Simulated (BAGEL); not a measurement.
# HF/6-31G(d) (density fitting with qzvpp-jkfit, spherical functions) run of AlNH4F2 (SMILES [NH3+][AlH-]([F])[F])

What is the vertical singlet–triplet gap of AlNH4F2 at HF/6-31G* (density fitting with qzvpp-jkfit, spherical functions)? 

Program for the calculation: BAGEL 1.2.2.

2 further runs of the same task are left out: 2 that didn't finish. Runs told in other sessions of the task aren't counted.

## (1) Starting point

The species is AlNH4F2 (8 atoms), meant as a singlet with charge 0. SMILES: `[NH3+][AlH-]([F])[F]`. Geometry: a GFN2-xTB relaxation, a rough one for these elements and not checked as a minimum.

Bond lengths: N1–Al2 2.078 Å, Al2–F3 1.660 Å, Al2–F4 1.660 Å, N1–H5 1.020 Å, N1–H6 1.015 Å, N1–H7 1.016 Å, Al2–H8 1.505 Å. Some angles: N1–Al2–F3 95.2°, N1–Al2–F4 95.3°, F3–Al2–F4 119.0°, N1–Al2–H8 106.5°, F3–Al2–H8 116.8°, F4–Al2–H8 117.0°, Al2–N1–H5 104.7°, Al2–N1–H6 113.5°, Al2–N1–H7 113.2°, H5–N1–H6 108.1°.

## (2) A single-point energy at HF/6-31G(d) (density fitting with qzvpp-jkfit, spherical functions)

File input.json:

```json
{ "bagel" : [

{
  "title" : "molecule",
  "basis" : "6-31gs.json",
  "df_basis" : "qzvpp-jkfit",
  "angstrom" : true,
  "geometry" : [
    { "atom" : "N", "xyz" : [   -0.216650,    0.966310,   -0.126060 ] },
    { "atom" : "Al", "xyz" : [    0.177430,   -1.047030,    0.202660 ] },
    { "atom" : "F", "xyz" : [    1.803770,   -0.840900,    0.463250 ] },
    { "atom" : "F", "xyz" : [   -0.341180,   -1.551530,   -1.291400 ] },
    { "atom" : "H", "xyz" : [    0.370520,    1.218270,   -0.920770 ] },
    { "atom" : "H", "xyz" : [   -1.183060,    1.154140,   -0.374870 ] },
    { "atom" : "H", "xyz" : [    0.042030,    1.557620,    0.658000 ] },
    { "atom" : "H", "xyz" : [   -0.652850,   -1.456880,    1.389200 ] }
  ]
},
{
  "title" : "hf"
},
{
  "title" : "print",
  "file" : "orbitals.molden",
  "orbitals" : true
}

]}
```

The basis set 6-31G* is read from a file made from the Basis Set Exchange's data (not shown).

On the command line:

```
$ BAGEL_NUM_THREADS=1 BAGEL input.json > input.out
```

What it wrote:

```text
* using 1 threads per process

  ===============================================================
  ===============================================================

  *** Geometry ***

  { "atom" : "N", "xyz" : [     -0.409409,      1.826061,     -0.238219 ] },
  { "atom" : "Al", "xyz" : [      0.335294,     -1.978600,      0.382972 ] },
  { "atom" : "F", "xyz" : [      3.408631,     -1.589071,      0.875416 ] },
  { "atom" : "F", "xyz" : [     -0.644737,     -2.931967,     -2.440392 ] },
  { "atom" : "H", "xyz" : [      0.700181,      2.302197,     -1.740003 ] },
  { "atom" : "H", "xyz" : [     -2.235659,      2.181009,     -0.708402 ] },
  { "atom" : "H", "xyz" : [      0.079425,      2.943475,      1.243440 ] },
  { "atom" : "H", "xyz" : [     -1.233708,     -2.753104,      2.625208 ] },

  Number of auxiliary basis functions:      431

  Since a DF basis is specified, we compute 2- and 3-index integrals:
    o Being stored without compression. Storage requirement is 0.016 GB

  Number of basis functions:       68
  Number of electrons      :       42

    * METHOD: MOLECULE                             0.18

  *** RHF ***

  === Nuclear Repulsion ===
   175.5231354290

      * DIIS with orbital gradients will be used.

  === RHF iteration (6-31gs.json) ===
      0       -497.42523142          0.02956354           0.04
      1       -497.64100345          0.01759338           0.04
      2       -497.74338881          0.00157526           0.04
      3       -497.74444980          0.00052691           0.04
      4       -497.74454349          0.00008486           0.04
      5       -497.74454717          0.00001786           0.04
      6       -497.74454742          0.00000469           0.04
      7       -497.74454744          0.00000089           0.04
      8       -497.74454745          0.00000019           0.04
      9       -497.74454745          0.00000006           0.04
     10       -497.74454745          0.00000002           0.04
     11       -497.74454745          0.00000000           0.04
    * SCF iteration converged.

    * Permanent dipole moment:
           (    0.700884,    -2.141090,     0.006412) a.u.

    * METHOD: HF                                   0.63

    * METHOD: PRINT                                0.01

  ===============================================================
```

Run time: 0.94 s. Hardware: 1 thread of Arm Neoverse V1, shared host; peak memory 0.089 GiB.

## (3) The triplet

File hf.json:

```json
{ "bagel" : [

{
  "title" : "molecule",
  "basis" : "6-31gs.json",
  "df_basis" : "qzvpp-jkfit",
  "angstrom" : true,
  "geometry" : [
    { "atom" : "N", "xyz" : [   -0.216650,    0.966310,   -0.126060 ] },
    { "atom" : "Al", "xyz" : [    0.177430,   -1.047030,    0.202660 ] },
    { "atom" : "F", "xyz" : [    1.803770,   -0.840900,    0.463250 ] },
    { "atom" : "F", "xyz" : [   -0.341180,   -1.551530,   -1.291400 ] },
    { "atom" : "H", "xyz" : [    0.370520,    1.218270,   -0.920770 ] },
    { "atom" : "H", "xyz" : [   -1.183060,    1.154140,   -0.374870 ] },
    { "atom" : "H", "xyz" : [    0.042030,    1.557620,    0.658000 ] },
    { "atom" : "H", "xyz" : [   -0.652850,   -1.456880,    1.389200 ] }
  ]
},
{ "title" : "uhf", "nopen" : 2 },
{ "title" : "print", "file" : "orbitals.molden", "orbitals" : true }

]}
```

The basis set 6-31G* is read from a file made from the Basis Set Exchange's data (not shown).

On the command line:

```
$ BAGEL_NUM_THREADS=1 BAGEL hf.json > hf.out
```

What it wrote:

```text
* using 1 threads per process

  ===============================================================
  ===============================================================

  *** Geometry ***

  { "atom" : "N", "xyz" : [     -0.409409,      1.826061,     -0.238219 ] },
  { "atom" : "Al", "xyz" : [      0.335294,     -1.978600,      0.382972 ] },
  { "atom" : "F", "xyz" : [      3.408631,     -1.589071,      0.875416 ] },
  { "atom" : "F", "xyz" : [     -0.644737,     -2.931967,     -2.440392 ] },
  { "atom" : "H", "xyz" : [      0.700181,      2.302197,     -1.740003 ] },
  { "atom" : "H", "xyz" : [     -2.235659,      2.181009,     -0.708402 ] },
  { "atom" : "H", "xyz" : [      0.079425,      2.943475,      1.243440 ] },
  { "atom" : "H", "xyz" : [     -1.233708,     -2.753104,      2.625208 ] },

  Number of auxiliary basis functions:      431

  Since a DF basis is specified, we compute 2- and 3-index integrals:
    o Being stored without compression. Storage requirement is 0.016 GB

  Number of basis functions:       68
  Number of electrons      :       42

    * METHOD: MOLECULE                             0.18

  *** Open-shell HF ***

  === Nuclear Repulsion ===
   175.5231354290

      * DIIS with orbital gradients will be used.

  === UHF iteration (6-31gs.json) ===
      0       -497.02630967          0.05852941           0.08
      1       -497.24229632          0.04153807           0.08
      2       -497.33596358          0.02690788           0.08
      3       -497.40108540          0.00188366           0.08
      4       -497.40612976          0.00122839           0.08
      5       -497.40946914          0.00095069           0.08
      6       -497.41399477          0.00082315           0.08
      7       -497.41505035          0.00075169           0.08
      8       -497.41829722          0.00079312           0.08
      9       -497.41966703          0.00058237           0.07
[... 26 lines of this table left out ...]
     36       -497.43483706          0.00000005           0.09
     37       -497.43483706          0.00000002           0.09
     38       -497.43483706          0.00000001           0.09
     39       -497.43483706          0.00000001           0.09
    * SCF iteration converged.

    * S^2 (UHF) is 2.0015

    * Permanent dipole moment:
           (    2.105390,    -3.539798,    -1.156376) a.u.

    * METHOD: UHF                                  3.49

    * METHOD: PRINT                                0.01

  ===============================================================
```

Wall time 3.9 s (1 thread of Arm Neoverse V1, shared host); peak memory 0.089 GiB.

## (4) Summary of results

At HF/6-31G* (density fitting with qzvpp-jkfit, spherical functions):

```
                                        quantity          value
                           singlet: total energy  -497.74455 Eh
                          singlet: dipole moment         5.73 D
                            singlet: HOMO energy      -12.02 eV
                            singlet: LUMO energy        3.56 eV
                          singlet: HOMO–LUMO gap       15.58 eV
                           triplet: total energy  -497.43484 Eh
                          triplet: dipole moment        10.87 D
                                   triplet: ⟨S²⟩          2.002
vertical energy of the triplet above the singlet       8.428 eV
```

**Reading.** At this shape the triplet lies 8.43 eV (813 kJ/mol) above the singlet.
